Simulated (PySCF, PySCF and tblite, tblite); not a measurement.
# C₈H₁₄O: conformers and averaged spectra

Which conformers does C₈H₁₄O (`CC(=O)C1CCCCC1`) populate, and what do their averaged NMR parameters look like?

Programs: PySCF 2.14.0 with density-fitted response routines of our own, and tblite 0.8.0. All values are computed, except where a source is named. Atoms count from 0 throughout.

## 1. The starting structure

23 atoms, charge 0, multiplicity 1; geometry from: MMFF94s geometry.

Bonds of the start (Å): C0–C1 1.52, C0–H10 1.08, C0–H11 1.09, C0–H9 1.10, C1–C3 1.52, C1–O2 1.22, C3–C4 1.53, C3–C8 1.52, C3–H12 1.12, C4–C5 1.53, C4–H13 1.10, C4–H14 1.10, C5–C6 1.53, C5–H15 1.11, C5–H16 1.09, C6–C7 1.53, C6–H17 1.10, C6–H18 1.09, C7–C8 1.53, C7–H19 1.10, C7–H20 1.10, C8–H21 1.10, C8–H22 1.09.

## 2. GFN2-xTB relaxation, conformer 1

What the job is given:

```
{"job": {"xc": "GFN2-xTB", "basis": "xTB", "kind": "relax"}, "charge": 0, "multiplicity": 1}
C      3.051300    -0.633200    -0.364000
C      1.930900     0.358300    -0.658200
O      2.102400     1.247900    -1.472600
C      0.624000     0.165200     0.101500
C     -0.154000    -1.027100    -0.467800
C     -1.503100    -1.220200     0.218400
C     -2.331400     0.060600     0.206800
C     -1.555000     1.239900     0.802800
C     -0.218900     1.432900     0.092000
H      3.201100    -0.702400     0.719600
H      3.966600    -0.285200    -0.830700
H      2.781400    -1.612700    -0.770400
H      0.880000    -0.056400     1.164900
H      0.436100    -1.949000    -0.387900
H     -0.319900    -0.859300    -1.547300
H     -1.330600    -1.533600     1.270200
H     -2.052500    -2.023200    -0.266800
H     -3.256700    -0.105600     0.779200
H     -2.627600     0.295200    -0.813800
H     -1.381800     1.063700     1.873700
H     -2.166000     2.153900     0.720500
H      0.323900     2.258700     0.571400
H     -0.404800     1.758800    -0.931400
```

Launch:

```console
$ OMP_NUM_THREADS=1 python ens_run.py task.json out
```

One launch serves the whole session.

The program printed:

```text
step      E/eV     max force
  0    -771.35627    1.036
  1    -771.38521    1.278
  2    -771.39632    0.381
  3    -771.40117    0.215
  4    -771.40667    0.147
  5    -771.41046    0.193
  6    -771.41346    0.137
  7    -771.41570    0.106
  8    -771.41751    0.082
  9    -771.41915    0.124
 10    -771.42079    0.127
 11    -771.42242    0.083
 12    -771.42377    0.071
 13    -771.42462    0.052
 14    -771.42510    0.046
 15    -771.42543    0.039
 16    -771.42543    0.039
 17    -771.42559    0.028
 18    -771.42599    0.048
 19    -771.42611    0.064
 20    -771.42641    0.065
 21    -771.42681    0.052
 22    -771.42702    0.030
 23    -771.42719    0.028
 24    -771.42737    0.036
 25    -771.42756    0.034
 26    -771.42772    0.026
 27    -771.42783    0.018
 28    -771.42791    0.023
 29    -771.42801    0.025
 30    -771.42812    0.025
 31    -771.42822    0.020
 32    -771.42830    0.017
 33    -771.42835    0.015
 34    -771.42839    0.014
 35    -771.42843    0.013
 36    -771.42848    0.013
 37    -771.42852    0.012
 38    -771.42855    0.010
 39    -771.42857    0.011
 40    -771.42859    0.008
 41    -771.42862    0.009
 42    -771.42864    0.011
 43    -771.42867    0.013
 44    -771.42870    0.016
 45    -771.42874    0.016
 46    -771.42880    0.016
 47    -771.42888    0.022
 48    -771.42899    0.023
 49    -771.42914    0.025
 50    -771.42931    0.028
 51    -771.42947    0.025
 52    -771.42960    0.022
 53    -771.42974    0.026
 54    -771.42988    0.030
 55    -771.43005    0.028
 56    -771.43026    0.030
 57    -771.43053    0.041
 58    -771.43088    0.044
 59    -771.43130    0.044
 60    -771.43184    0.045
 61    -771.43110    0.197
 62    -771.43281    0.064
 63    -771.43322    0.045
 64    -771.43410    0.071
 65    -771.43439    0.054
 66    -771.43508    0.042
 67    -771.43544    0.035
 68    -771.43579    0.033
 69    -771.43611    0.044
 70    -771.43635    0.079
 71    -771.43676    0.051
 72    -771.43708    0.037
 73    -771.43782    0.044
 74    -771.43811    0.047
 75    -771.43860    0.048
 76    -771.43890    0.046
 77    -771.43924    0.045
 78    -771.43968    0.073
 79    -771.44013    0.051
 80    -771.44077    0.039
 81    -771.44103    0.046
 82    -771.44149    0.038
 83    -771.44176    0.046
 84    -771.44202    0.043
 85    -771.44228    0.035
 86    -771.44255    0.038
 87    -771.44273    0.024
 88    -771.44287    0.026
 89    -771.44299    0.024
 90    -771.44314    0.020
 91    -771.44324    0.017
 92    -771.44332    0.018
 93    -771.44341    0.018
 94    -771.44351    0.019
 95    -771.44361    0.021
 96    -771.44369    0.021
 97    -771.44378    0.022
 98    -771.44387    0.022
 99    -771.44397    0.020
100    -771.44406    0.021
101    -771.44415    0.023
102    -771.44425    0.025
103    -771.44438    0.026
104    -771.44451    0.022
105    -771.44460    0.015
106    -771.44464    0.011
107    -771.44466    0.009
108    -771.44469    0.009
109    -771.44471    0.010
110    -771.44473    0.010
111    -771.44475    0.010
112    -771.44477    0.008
113    -771.44479    0.008
114    -771.44482    0.009
115    -771.44484    0.010
116    -771.44486    0.010
117    -771.44489    0.010
118    -771.44491    0.010
119    -771.44493    0.008
120    -771.44494    0.006
121    -771.44495    0.007
122    -771.44496    0.009
123    -771.44497    0.007
124    -771.44498    0.005
125    -771.44499    0.006
126    -771.44500    0.005
127    -771.44500    0.005
128    -771.44500    0.003
```

Gain 0.089 eV; displacement 0.27 Å root mean square.

GFN2-xTB relaxation, conformer 2:

What the job is given:

```
{"job": {"xc": "GFN2-xTB", "basis": "xTB", "kind": "relax"}, "charge": 0, "multiplicity": 1}
C      2.819800    -0.027000     0.398800
C      1.977900    -0.088200    -0.867700
O      2.529300    -0.283300    -1.948600
C      0.467300     0.050900    -0.759700
C      0.038800     1.208500     0.151300
C     -1.486600     1.314800     0.223300
C     -2.108800     0.005000     0.681600
C     -1.670500    -1.164800    -0.188500
C     -0.150900    -1.278400    -0.284300
H      2.398200    -0.693200     1.165300
H      2.835900     1.001300     0.768400
H      3.830000    -0.347400     0.180500
H      0.102800     0.257000    -1.757800
H      0.459500     2.148900    -0.242600
H      0.435200     1.092300     1.160000
H     -1.885700     1.589600    -0.745400
H     -1.757700     2.121600     0.921600
H     -3.202900     0.084700     0.670000
H     -1.820100    -0.193100     1.730600
H     -2.089700    -1.042300    -1.193000
H     -2.090600    -2.096300     0.213200
H      0.113000    -2.080700    -0.974700
H      0.251100    -1.552800     0.707800
```

The program printed:

```text
step      E/eV     max force
  0    -771.34346    1.627
  1    -771.36543    1.977
  2    -771.38825    0.243
  3    -771.39137    0.158
  4    -771.39719    0.136
  5    -771.39990    0.128
  6    -771.40263    0.107
  7    -771.40425    0.095
  8    -771.40586    0.123
  9    -771.40761    0.139
 10    -771.40973    0.129
 11    -771.41187    0.116
 12    -771.41379    0.092
 13    -771.41535    0.107
 14    -771.41656    0.097
 15    -771.41736    0.071
 16    -771.41787    0.055
 17    -771.41822    0.039
 18    -771.41822    0.039
 19    -771.41836    0.027
 20    -771.41854    0.062
 21    -771.41861    0.043
 22    -771.41869    0.040
 23    -771.41882    0.017
 24    -771.41886    0.017
 25    -771.41894    0.018
 26    -771.41896    0.013
 27    -771.41899    0.013
 28    -771.41902    0.014
 29    -771.41906    0.017
 30    -771.41911    0.018
 31    -771.41916    0.019
 32    -771.41921    0.020
 33    -771.41925    0.018
 34    -771.41930    0.017
 35    -771.41936    0.014
 36    -771.41940    0.013
 37    -771.41943    0.014
 38    -771.41946    0.011
 39    -771.41949    0.012
 40    -771.41951    0.012
 41    -771.41954    0.012
 42    -771.41956    0.012
 43    -771.41960    0.012
 44    -771.41963    0.012
 45    -771.41966    0.014
 46    -771.41969    0.014
 47    -771.41972    0.015
 48    -771.41976    0.017
 49    -771.41979    0.013
 50    -771.41982    0.013
 51    -771.41985    0.013
 52    -771.41988    0.014
 53    -771.41991    0.016
 54    -771.41994    0.014
 55    -771.41996    0.015
 56    -771.41999    0.014
 57    -771.42001    0.011
 58    -771.42003    0.011
 59    -771.42005    0.011
 60    -771.42008    0.011
 61    -771.42010    0.011
 62    -771.42012    0.008
 63    -771.42012    0.007
 64    -771.42013    0.006
 65    -771.42013    0.005
 66    -771.42014    0.005
 67    -771.42014    0.005
 68    -771.42015    0.006
 69    -771.42015    0.007
 70    -771.42016    0.008
 71    -771.42018    0.013
 72    -771.42020    0.017
 73    -771.42023    0.017
 74    -771.42026    0.013
 75    -771.42029    0.010
 76    -771.42031    0.008
 77    -771.42032    0.009
 78    -771.42033    0.007
 79    -771.42034    0.007
 80    -771.42035    0.007
 81    -771.42036    0.006
 82    -771.42036    0.006
 83    -771.42037    0.005
 84    -771.42037    0.006
 85    -771.42038    0.005
 86    -771.42038    0.004
 87    -771.42039    0.007
 88    -771.42039    0.007
 89    -771.42039    0.004
```

Gain 0.077 eV; displacement 0.07 Å root mean square.

## 3. GFN2-xTB relaxation, conformer 3

What the job is given:

```
{"job": {"xc": "GFN2-xTB", "basis": "xTB", "kind": "relax"}, "charge": 0, "multiplicity": 1}
C     -2.827900    -0.190000    -0.532000
C     -1.651500     0.566200     0.007100
O     -1.555000     1.778000    -0.123900
C     -0.577700    -0.253000     0.736900
C      0.473600     0.621000     1.441900
C      1.493400     1.218600     0.464900
C      2.128500     0.160600    -0.430200
C      1.073800    -0.654400    -1.152000
C      0.086300    -1.295400    -0.176600
H     -2.571100    -0.678100    -1.464800
H     -3.657600     0.513100    -0.718300
H     -3.183900    -0.929100     0.198900
H     -1.123000    -0.794800     1.547400
H      1.015900     0.011100     2.169300
H     -0.012300     1.440300     1.996900
H      2.280500     1.730900     1.050000
H      1.023200     1.985900    -0.154900
H      2.748000    -0.516300     0.182300
H      2.792000     0.638500    -1.148900
H      1.558500    -1.443400    -1.739600
H      0.525900    -0.010900    -1.859700
H      0.618700    -2.020400     0.441100
H     -0.663300    -1.851300    -0.725900
```

The program printed:

```text
step      E/eV     max force
  0    -771.30488    1.577
  1    -771.33315    1.717
  2    -771.35204    0.246
  3    -771.35636    0.154
  4    -771.36260    0.136
  5    -771.36648    0.180
  6    -771.36931    0.131
  7    -771.37150    0.110
  8    -771.37344    0.104
  9    -771.37543    0.104
 10    -771.37757    0.097
 11    -771.37974    0.099
 12    -771.38178    0.093
 13    -771.38358    0.087
 14    -771.38510    0.086
 15    -771.38634    0.079
 16    -771.38733    0.069
 17    -771.38809    0.060
 18    -771.38865    0.051
 19    -771.38909    0.058
 20    -771.38950    0.061
 21    -771.38995    0.052
 22    -771.39038    0.045
 23    -771.39076    0.042
 24    -771.39110    0.038
 25    -771.39110    0.038
 26    -771.39127    0.035
 27    -771.39159    0.071
 28    -771.39167    0.066
 29    -771.39177    0.055
 30    -771.39204    0.024
 31    -771.39211    0.025
 32    -771.39231    0.031
 33    -771.39244    0.031
 34    -771.39264    0.028
 35    -771.39285    0.037
 36    -771.39309    0.038
 37    -771.39335    0.036
 38    -771.39364    0.042
 39    -771.39394    0.042
 40    -771.39421    0.039
 41    -771.39449    0.037
 42    -771.39484    0.040
 43    -771.39530    0.055
 44    -771.39579    0.060
 45    -771.39622    0.046
 46    -771.39665    0.046
 47    -771.39722    0.060
 48    -771.39805    0.066
 49    -771.39896    0.078
 50    -771.39965    0.057
 51    -771.40002    0.031
 52    -771.40023    0.032
 53    -771.40041    0.027
 54    -771.40055    0.025
 55    -771.40066    0.022
 56    -771.40077    0.028
 57    -771.40091    0.022
 58    -771.40106    0.032
 59    -771.40122    0.035
 60    -771.40142    0.034
 61    -771.40165    0.040
 62    -771.40191    0.031
 63    -771.40217    0.037
 64    -771.40243    0.041
 65    -771.40277    0.049
 66    -771.40320    0.046
 67    -771.40353    0.033
 68    -771.40374    0.029
 69    -771.40393    0.029
 70    -771.40410    0.027
 71    -771.40424    0.021
 72    -771.40433    0.023
 73    -771.40440    0.021
 74    -771.40447    0.020
 75    -771.40457    0.023
 76    -771.40464    0.023
 77    -771.40468    0.014
 78    -771.40470    0.011
 79    -771.40472    0.009
 80    -771.40474    0.012
 81    -771.40475    0.011
 82    -771.40477    0.009
 83    -771.40478    0.007
 84    -771.40479    0.007
 85    -771.40479    0.008
 86    -771.40480    0.008
 87    -771.40480    0.007
 88    -771.40481    0.007
 89    -771.40482    0.006
 90    -771.40482    0.006
 91    -771.40482    0.006
 92    -771.40483    0.004
```

The energy fell by 0.100 eV, and the atoms moved 0.18 Å (root mean square).

## 4. Shieldings, conformer 1: wB97X-D/pcSseg-1 in chloroform

What the job is given:

```
{"job": {"xc": "wB97X-D", "basis": "pcSseg-1", "solvent": "chloroform", "kind": "nmr", "pop": true}, "charge": 0, "multiplicity": 1}
C      3.077090    -0.502468    -0.228393
C      1.886703     0.270413    -0.738659
O      1.932716     0.958954    -1.726309
C      0.617344     0.091316     0.075401
C     -0.221600    -1.006427    -0.597885
C     -1.534205    -1.212653     0.151093
C     -2.328291     0.088320     0.206005
C     -1.503172     1.184157     0.872997
C     -0.187520     1.391339     0.130870
H      3.415606    -0.049988     0.702318
H      3.886964    -0.474928    -0.952463
H      2.797314    -1.532457    -0.020688
H      0.872307    -0.230631     1.089919
H      0.342331    -1.941953    -0.626476
H     -0.429060    -0.707072    -1.627400
H     -1.323518    -1.553527     1.167825
H     -2.120236    -1.987495    -0.347404
H     -3.258725    -0.066397     0.756038
H     -2.585581     0.397120    -0.809352
H     -1.296697     0.902987     1.908976
H     -2.066687     2.118990     0.887692
H      0.404398     2.164707     0.625791
H     -0.382231     1.724679    -0.889816
```

The program printed:

```text
coarse grid: 18456 points
cycle   1  E = -388.1432488896  dE =  1.585e+00  |g| = 8.220e-01  |ddm| = 4.153e+00
cycle   2  E = -388.0338557692  dE =  1.094e-01  |g| = 1.190e+00  |ddm| = 1.569e+00
cycle   3  E = -388.2793346746  dE = -2.455e-01  |g| = 6.478e-02  |ddm| = 9.716e-01
cycle   4  E = -388.2802606093  dE = -9.259e-04  |g| = 3.762e-02  |ddm| = 7.838e-02
cycle   5  E = -388.2805975515  dE = -3.369e-04  |g| = 6.877e-03  |ddm| = 3.792e-02
cycle   6  E = -388.2806112500  dE = -1.370e-05  |g| = 2.482e-03  |ddm| = 1.065e-02
cycle   7  E = -388.2806132444  dE = -1.994e-06  |g| = 7.358e-04  |ddm| = 4.947e-03
final grid: 176080 points
cycle   8  E = -388.3520376404  dE = -2.906e-04  |g| = 4.647e-03  |ddm| = 6.049e-02
cycle   9  E = -388.3520429255  dE = -5.285e-06  |g| = 2.938e-03  |ddm| = 1.145e-02
cycle  10  E = -388.3520448220  dE = -1.897e-06  |g| = 7.318e-04  |ddm| = 2.671e-03
cycle  11  E = -388.3520449855  dE = -1.635e-07  |g| = 1.968e-04  |ddm| = 1.518e-03
cycle  12  E = -388.3520449942  dE = -8.672e-09  |g| = 9.558e-05  |ddm| = 2.302e-04
cycle  13  E = -388.3520449961  dE = -1.849e-09  |g| = 3.132e-05  |ddm| = 1.554e-04
cycle  14  E = -388.3520449963  dE = -2.540e-10  |g| = 6.615e-06  |ddm| = 4.002e-05
converged SCF energy = -388.3520449963

GIAO shielding tensors (ppm)
atom      isotropic    diamagn.    paramagn.     s11        s22        s33       span
  0 C      153.419     251.384     -97.965    130.074    138.690    191.495     61.421
  1 C      -37.896     250.213    -288.109   -118.277    -96.882    101.470    219.747
  2 O     -275.601     403.427    -679.028   -816.603   -375.825    365.625   1182.228
  3 C      133.325     252.884    -119.559    118.800    123.654    157.521     38.721
  4 C      153.426     249.094     -95.668    142.396    158.094    159.788     17.392
  5 C      157.689     247.239     -89.550    154.267    158.133    160.667      6.400
  6 C      158.288     247.883     -89.596    154.448    157.735    162.680      8.231
  7 C      159.093     247.430     -88.337    155.053    160.947    161.279      6.227
  8 C      157.475     247.504     -90.028    153.236    156.121    163.069      9.833
  9 H       29.485      29.057       0.429     26.153     28.879     33.424      7.271
 10 H       29.981      27.383       2.599     26.339     27.791     35.813      9.474
 11 H       29.095      30.467      -1.372     25.416     30.253     31.617      6.201
 12 H       29.502      36.172      -6.671     25.751     28.010     34.744      8.993
 13 H       29.968      32.634      -2.666     25.150     29.266     35.489     10.339
 14 H       30.854      33.326      -2.472     27.436     29.643     35.485      8.049
 15 H       30.607      31.632      -1.026     26.807     28.702     36.310      9.503
 16 H       30.001      29.816       0.185     25.004     27.841     37.157     12.152
 17 H       30.159      28.927       1.232     25.369     27.740     37.368     11.999
 18 H       30.672      30.858      -0.186     27.361     28.184     36.472      9.111
 19 H       30.648      31.457      -0.808     27.125     28.422     36.399      9.274
 20 H       30.059      29.510       0.548     25.120     27.795     37.260     12.140
 21 H       30.373      32.065      -1.692     25.667     29.000     36.453     10.786
 22 H       30.303      33.087      -2.784     26.164     29.187     35.558      9.394
```

Wall time 57 s (1 thread of Arm Neoverse V1, shared host); peak memory 1.3 GiB.

Key values: HOMO -8.99 eV, LUMO 1.62 eV; dipole 3.59 D.

## 5. Single-point energy, conformer 1: B3LYP/def2-SVP in chloroform

Changed since step 4:

```diff
@@ -1,2 +1,2 @@
-{"job": {"xc": "wB97X-D", "basis": "pcSseg-1", "solvent": "chloroform", "kind": "nmr", "pop": true}, "charge": 0, "multiplicity": 1}
+{"job": {"xc": "B3LYP", "basis": "def2-SVP", "solvent": "chloroform", "kind": "sp"}, "charge": 0, "multiplicity": 1}
 C      3.077090    -0.502468    -0.228393
```

The program printed:

```text
coarse grid: 18456 points
cycle   1  E = -387.9904094634  dE =  1.036e+00  |g| = 8.714e-01  |ddm| = 4.960e+00
cycle   2  E = -387.6187357964  dE =  3.717e-01  |g| = 1.626e+00  |ddm| = 3.221e+00
cycle   3  E = -388.1447990155  dE = -5.261e-01  |g| = 2.146e-01  |ddm| = 2.420e+00
cycle   4  E = -388.1553448873  dE = -1.055e-02  |g| = 6.431e-02  |ddm| = 2.745e-01
cycle   5  E = -388.1562510123  dE = -9.061e-04  |g| = 1.711e-02  |ddm| = 8.185e-02
cycle   6  E = -388.1563194461  dE = -6.843e-05  |g| = 4.372e-03  |ddm| = 2.576e-02
cycle   7  E = -388.1563238411  dE = -4.395e-06  |g| = 8.814e-04  |ddm| = 5.965e-03
final grid: 176080 points
cycle   8  E = -388.2410747560  dE = -6.932e-05  |g| = 7.444e-03  |ddm| = 5.549e-02
cycle   9  E = -388.2410578464  dE =  1.691e-05  |g| = 1.153e-02  |ddm| = 1.816e-02
cycle  10  E = -388.2410878844  dE = -3.004e-05  |g| = 2.134e-03  |ddm| = 1.234e-02
cycle  11  E = -388.2410887562  dE = -8.718e-07  |g| = 2.836e-04  |ddm| = 2.328e-03
cycle  12  E = -388.2410887718  dE = -1.553e-08  |g| = 1.023e-04  |ddm| = 4.488e-04
cycle  13  E = -388.2410887742  dE = -2.470e-09  |g| = 2.653e-05  |ddm| = 1.441e-04
cycle  14  E = -388.2410887744  dE = -1.795e-10  |g| = 4.067e-06  |ddm| = 3.193e-05
converged SCF energy = -388.2410887744
```

Run time: 17 s. Hardware: 1 thread of Arm Neoverse V1, shared host; peak memory 0.86 GiB.

This run: HOMO -6.66 eV, LUMO -0.30 eV; dipole 3.26 D.

[end of part 1 of 3]
